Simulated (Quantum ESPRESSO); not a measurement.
Crystal: GdO.

```xyz
4
Lattice="0.0000 2.8018 2.8018 2.8018 0.0000 2.8018 2.8018 2.8018 0.0000" Properties=species:S:1:pos:R:3 pbc="T T T"
Gd    0.0000    0.0000    0.0000
O     1.4009    1.4009    1.4009
Gd    2.8018    2.8018    2.8018
O     4.2027    4.2027    4.2027
```

The cell comes from a database or a generator and needn't be the stable form of this composition.

Program: Quantum ESPRESSO 7.5. Alike in all runs: task single point; potentials or basis SSSP 1.3 efficiency PBE; spin collinear, antiferromagnetic start; Gd f U = 5 eV; cell as given; k mesh 5 × 5 × 5; cutoff (eV) 748; smearing gaussian 0.05 eV; the mesh is coarse, so values aren't converged.

Order these runs on this cell by their pressure, lowest first.
A. level PBE+U
B. level RPBE+U
C. level PBEsol+U
D. level LDA+U; form of the LDA correlation PZ81

D (38.8 GPa), C (45.9 GPa), A (57.0 GPa), B (62.0 GPa).

Caveats: all runs use coarse meshes; the pressure on the cell as given is tens of GPa; the potentials were made for another functional, which shifts forces and pressure (some runs).

Wall times with 4 atoms in the input: LDA+U single point, 45 s; PBEsol+U single point, 60 s; PBE+U single point, 60 s; RPBE+U single point, 66 s. They ran on 2 MPI ranks of Arm Neoverse V1. Each time covers all that its run computed. The hosts were shared, so the times are rough.
